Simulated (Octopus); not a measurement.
# TlF (SMILES [F][Tl]), step by step, part 3 of 4

Octopus 16.4. Earlier steps stand in the parts before.

## (4) Energy and gradient at PBEsol (scalar, in the pseudopotentials, pseudodojo_pbesol potentials, box margin 4.5 angstrom, extra states 0, grid spacing 0.15 angstrom, mix field default) (run 8)

The run is started by

```console
$ OMP_NUM_THREADS=1 octopus > gs.log
```

Standard output:

```text
Version                : 16.4
************************** Calculation Mode **************************
Input: [CalculationMode = gs]
Input: [SpinComponents = unpolarized]
******************************* Space ********************************
Octopus will run in 3 dimension(s).
Octopus will treat the system as periodic in 0 dimension(s).
Input: [AllElectronType = no]
Input: [PseudopotentialSet = pseudodojo_pbesol]
Reading Coordinates from Coordinates block
****************************** Species *******************************
  Species 'F'
    type             : pseudopotential
    file format      : UPF2
    valence charge   : 7.0
    atomic number    :   9
    form on file     : kleinman-bylander
    lmax             : 2
    llocal           : -1
    projectors per l : 2
    total projectors : 6
    application form : kleinman-bylander
    orbitals         :  4
    bound orbitals   :  4
  Species 'Tl'
    type             : pseudopotential
    file format      : UPF2
    valence charge   : 13.0
    atomic number    :  81
    form on file     : kleinman-bylander
    lmax             : 2
    llocal           : -1
    projectors per l : 2
    total projectors : 6
    application form : kleinman-bylander
    orbitals         :  9
    bound orbitals   :  9
***************************** Symmetries *****************************
Symmetry elements : (Cinf) (sigma)
Symmetry group    : Cinfv
Input: [CurvMethod = curv_affine]
Input: [DerivativesStencil = stencil_star]
Input: [SmearingFunction = semiconducting]
Input: [SymmetrizeDensity = no]
******************************* States *******************************
Total electronic charge  =       20.000
Number of states         =       10
States block-size        =        4
************************** Parallelization ***************************
Info: Octopus will run in *serial*
******************************** Grid ********************************
Simulation Box:
  Type = minimum
  Radius  [A] =   4.500
Main mesh:
  Spacing [A] = ( 0.150, 0.150, 0.150)    volume/point [A^3] =      0.00337
  # inner mesh =     151461
  # total mesh =     230133
  Grid Cutoff [eV] =  1671.245006    Grid Cutoff [Ry] =   122.834253
Input: [StatesPack = yes]
Input: [StatesOrthogonalization = cholesky_serial]
Info: the XCFunctional has been selected to match the pseudopotentials
      used in the calculation.
**************************** Theory Level ****************************
Input: [TheoryLevel = kohn_sham]
Exchange-correlation:
  Exchange
    Perdew, Burke & Ernzerhof SOL (GGA)
  Correlation
    Perdew, Burke & Ernzerhof SOL (GGA)
****************************** Hartree *******************************
Input: [DressedOrbitals = no]
The chosen Poisson solver is 'interpolating scaling functions'
Input: [FilterPotentials = filter_TS]
Info: Pseudopotential for F
  Radii for localized parts:
    local part     =  1.2 A
    non-local part =  1.2 A
    orbitals       =  3.5 A
Info: Pseudopotential for Tl
  Radii for localized parts:
    local part     =  1.4 A
    non-local part =  1.5 A
    orbitals       =  7.2 A
Input: [RelativisticCorrection = non_relativistic]
Input: [DFTULevel = dft_u_none]
Input: [MagneticConstrain = 0]
****************** Approximate memory requirements *******************
Mesh
  global  :       1.8 MiB
  local   :       7.0 MiB
  total   :       8.8 MiB
States
  real    :      17.6 MiB (par_kpoints + par_states + par_domains)
  complex :      35.1 MiB (par_kpoints + par_states + par_domains)
Info: Generating external potential
      done.
Input: [InteractionTiming = timing_exact]
Info: Octopus initialization completed.
Info: Starting calculation mode.
Info: Allocating ground state wave-functions
      Block       1 contains       4 states:       1 -       4
      Block       2 contains       4 states:       5 -       8
      Block       3 contains       2 states:       9 -      10
Info: Ground-state allocation done.
**************************** Eigensolver *****************************
Input: [Eigensolver = cg]
Input: [Preconditioner = pre_filter]
Input: [PreconditionerFilterFactor = 0.5000]
Input: [SubspaceDiagonalization = standard]
Input: [MixField = potential] (what to mix during SCF cycles)
Input: [MixingScheme = broyden]
Info: Mixing uses    4 steps and restarts after   20 steps.
Input: [LCAOStart = lcao_states]
Input: [LCAOScaleFactor = 1.000]
Input: [LCAOMaximumOrbitalRadius = 10.58 A]
Info: Double-precision storage for     3 extra orbitals will be allocated.
Info: Unnormalized total charge =     19.988600
Info: Renormalized total charge =     20.000000
Info: Setting up Hamiltonian.
Info: Performing initial LCAO calculation with     13 orbitals.
Info: Getting Hamiltonian matrix elements.
Eigenvalues [eV]
 #st  Spin   Eigenvalue      Occupation
   1   --   -30.773134       2.000000
   2   --   -15.943328       2.000000
   3   --   -15.534584       2.000000
   4   --   -15.534584       2.000000
   5   --   -15.386726       2.000000
   6   --   -15.386258       2.000000
   7   --   -12.368024       2.000000
   8   --   -11.753821       2.000000
   9   --   -11.753821       2.000000
  10   --    -8.347221       2.000000
Info: Ground-state restart information will be written to 'restart/gs'.
Info: SCF using real wavefunctions.
Info: Starting SCF iteration.
*********************** SCF CYCLE ITER #    1 ************************
 etot  = -2.40943293E+03 abs_ev   =  5.15E-01 rel_ev   =  1.68E-03
 ediff =        8.85E+01 abs_dens =  1.65E+00 rel_dens =  8.26E-02
Converged eigenvectors: 0
#  State  Eigenvalue [eV]  Occupation    Error
      1      -30.790653    2.000000   ( 1.4E-02)
      2      -15.973624    2.000000   ( 1.7E-02)
      3      -15.544058    2.000000   ( 1.3E-02)
      4      -15.544058    2.000000   ( 1.3E-02)
      5      -15.390015    2.000000   ( 9.3E-03)
      6      -15.389953    2.000000   ( 1.1E-02)
      7      -12.427298    2.000000   ( 2.6E-02)
      8      -11.781594    2.000000   ( 1.7E-02)
      9      -11.781594    2.000000   ( 1.7E-02)
     10       -8.415924    2.000000   ( 3.2E-02)
                                                                     ^
*********************** SCF CYCLE ITER #    2 ************************
 etot  = -2.34407769E+03 abs_ev   =  2.72E+01 rel_ev   =  9.75E-02
 ediff =        2.40E+00 abs_dens =  6.92E-01 rel_dens =  3.46E-02
Converged eigenvectors: 0
#  State  Eigenvalue [eV]  Occupation    Error
      1      -26.790505    2.000000   ( 2.5E-02)
      2      -15.736903    2.000000   ( 1.9E-03)
      3      -15.736849    2.000000   ( 2.0E-03)
      4      -15.731282    2.000000   ( 4.7E-02)
      5      -15.712105    2.000000   ( 1.7E-02)
      6      -15.712105    2.000000   ( 1.7E-02)
      7      -10.547321    2.000000   ( 5.4E-02)
      8       -8.109118    2.000000   ( 3.8E-02)
      9       -8.109118    2.000000   ( 3.8E-02)
     10       -7.263060    2.000000   ( 3.2E-02)
                                                                     ^
[eigenvalue tables of the cycles between left out]
*********************** SCF CYCLE ITER #    3 ************************
 etot  = -2.30367738E+03 abs_ev   =  1.13E+01 rel_ev   =  4.24E-02
 ediff =        1.48E+00 abs_dens =  5.34E-01 rel_dens =  2.67E-02
*********************** SCF CYCLE ITER #    4 ************************
 etot  = -2.33792951E+03 abs_ev   =  1.17E+01 rel_ev   =  4.21E-02
 ediff =        1.26E+00 abs_dens =  4.56E-01 rel_dens =  2.28E-02
*********************** SCF CYCLE ITER #    5 ************************
 etot  = -2.32339038E+03 abs_ev   =  8.04E+00 rel_ev   =  2.96E-02
 ediff =        5.34E-01 abs_dens =  1.65E-01 rel_dens =  8.27E-03
*********************** SCF CYCLE ITER #    6 ************************
 etot  = -2.31851036E+03 abs_ev   =  1.15E+00 rel_ev   =  4.27E-03
 ediff =        1.79E-01 abs_dens =  7.27E-02 rel_dens =  3.63E-03
*********************** SCF CYCLE ITER #    7 ************************
 etot  = -2.31895988E+03 abs_ev   =  1.37E-01 rel_ev   =  5.09E-04
 ediff =        1.65E-02 abs_dens =  2.16E-02 rel_dens =  1.08E-03
*********************** SCF CYCLE ITER #    8 ************************
 etot  = -2.31878278E+03 abs_ev   =  4.97E-02 rel_ev   =  1.84E-04
 ediff =        6.51E-03 abs_dens =  4.17E-03 rel_dens =  2.08E-04
*********************** SCF CYCLE ITER #    9 ************************
 etot  = -2.31919534E+03 abs_ev   =  1.38E-01 rel_ev   =  5.11E-04
 ediff =        1.52E-02 abs_dens =  5.62E-03 rel_dens =  2.81E-04
*********************** SCF CYCLE ITER #   10 ************************
 etot  = -2.31952589E+03 abs_ev   =  8.32E-02 rel_ev   =  3.08E-04
 ediff =        1.21E-02 abs_dens =  4.57E-03 rel_dens =  2.28E-04
*********************** SCF CYCLE ITER #   11 ************************
 etot  = -2.31933290E+03 abs_ev   =  7.12E-02 rel_ev   =  2.63E-04
 ediff =        7.09E-03 abs_dens =  2.40E-03 rel_dens =  1.20E-04
*********************** SCF CYCLE ITER #   12 ************************
 etot  = -2.31937283E+03 abs_ev   =  2.01E-02 rel_ev   =  7.44E-05
 ediff =        1.47E-03 abs_dens =  5.08E-04 rel_dens =  2.54E-05
*********************** SCF CYCLE ITER #   13 ************************
 etot  = -2.31942865E+03 abs_ev   =  1.83E-02 rel_ev   =  6.77E-05
 ediff =        2.05E-03 abs_dens =  7.17E-04 rel_dens =  3.58E-05
*********************** SCF CYCLE ITER #   14 ************************
 etot  = -2.31945219E+03 abs_ev   =  4.82E-03 rel_ev   =  1.78E-05
 ediff =        8.65E-04 abs_dens =  3.43E-04 rel_dens =  1.72E-05
*********************** SCF CYCLE ITER #   15 ************************
 etot  = -2.31943580E+03 abs_ev   =  6.49E-03 rel_ev   =  2.40E-05
 ediff =        6.02E-04 abs_dens =  2.03E-04 rel_dens =  1.02E-05
*********************** SCF CYCLE ITER #   16 ************************
 etot  = -2.31942311E+03 abs_ev   =  3.27E-03 rel_ev   =  1.21E-05
 ediff =        4.66E-04 abs_dens =  1.66E-04 rel_dens =  8.32E-06
*********************** SCF CYCLE ITER #   17 ************************
 etot  = -2.31942747E+03 abs_ev   =  2.00E-03 rel_ev   =  7.38E-06
 ediff =        1.60E-04 abs_dens =  4.90E-05 rel_dens =  2.45E-06
*********************** SCF CYCLE ITER #   18 ************************
 etot  = -2.31943076E+03 abs_ev   =  9.45E-04 rel_ev   =  3.50E-06
 ediff =        1.21E-04 abs_dens =  4.27E-05 rel_dens =  2.13E-06
*********************** SCF CYCLE ITER #   19 ************************
 etot  = -2.31943010E+03 abs_ev   =  3.74E-04 rel_ev   =  1.38E-06
 ediff =        2.41E-05 abs_dens =  7.26E-06 rel_dens =  3.63E-07
Converged eigenvectors: 0
#  State  Eigenvalue [eV]  Occupation    Error
      1      -25.867105    2.000000   ( 5.3E-07)
      2      -15.758117    2.000000   ( 1.3E-07)
      3      -15.758077    2.000000   ( 8.0E-08)
      4      -15.553889    2.000000   ( 1.2E-07)
      5      -15.553889    2.000000   ( 1.2E-07)
      6      -15.481543    2.000000   ( 2.0E-07)
      7      -10.235823    2.000000   ( 3.3E-07)
      8       -7.171545    2.000000   ( 1.9E-07)
      9       -7.171545    2.000000   ( 1.9E-07)
     10       -6.641371    2.000000   ( 1.0E-06)
                                                                     ^
*********************** SCF CYCLE ITER #   20 ************************
 etot  = -2.31942957E+03 abs_ev   =  1.83E-04 rel_ev   =  6.76E-07
 ediff =        1.95E-05 abs_dens =  6.50E-06 rel_dens =  3.25E-07
Converged eigenvectors: 0
#  State  Eigenvalue [eV]  Occupation    Error
      1      -25.867080    2.000000   ( 4.3E-07)
      2      -15.758119    2.000000   ( 9.2E-08)
      3      -15.758078    2.000000   ( 7.3E-08)
      4      -15.553888    2.000000   ( 8.8E-08)
      5      -15.553888    2.000000   ( 8.8E-08)
      6      -15.481541    2.000000   ( 9.5E-08)
      7      -10.235817    2.000000   ( 1.9E-07)
      8       -7.171522    2.000000   ( 1.5E-07)
      9       -7.171522    2.000000   ( 1.5E-07)
     10       -6.641357    2.000000   ( 6.7E-07)
                                                                     ^
Info: SCF converged in   20 iterations
** Warning:
**   Some of the states are not fully converged!
Info: Number of matrix-vector products:       2489
Octopus emitted 1 warning.
```

It took 17 s on 1 thread of AMD EPYC 9R45 (Zen 5), shared host; peak memory 0.15 GiB.

Runs 9 to 13 aren't shown in full; the table further down has their settings and results.

[end of part 3 of 4]
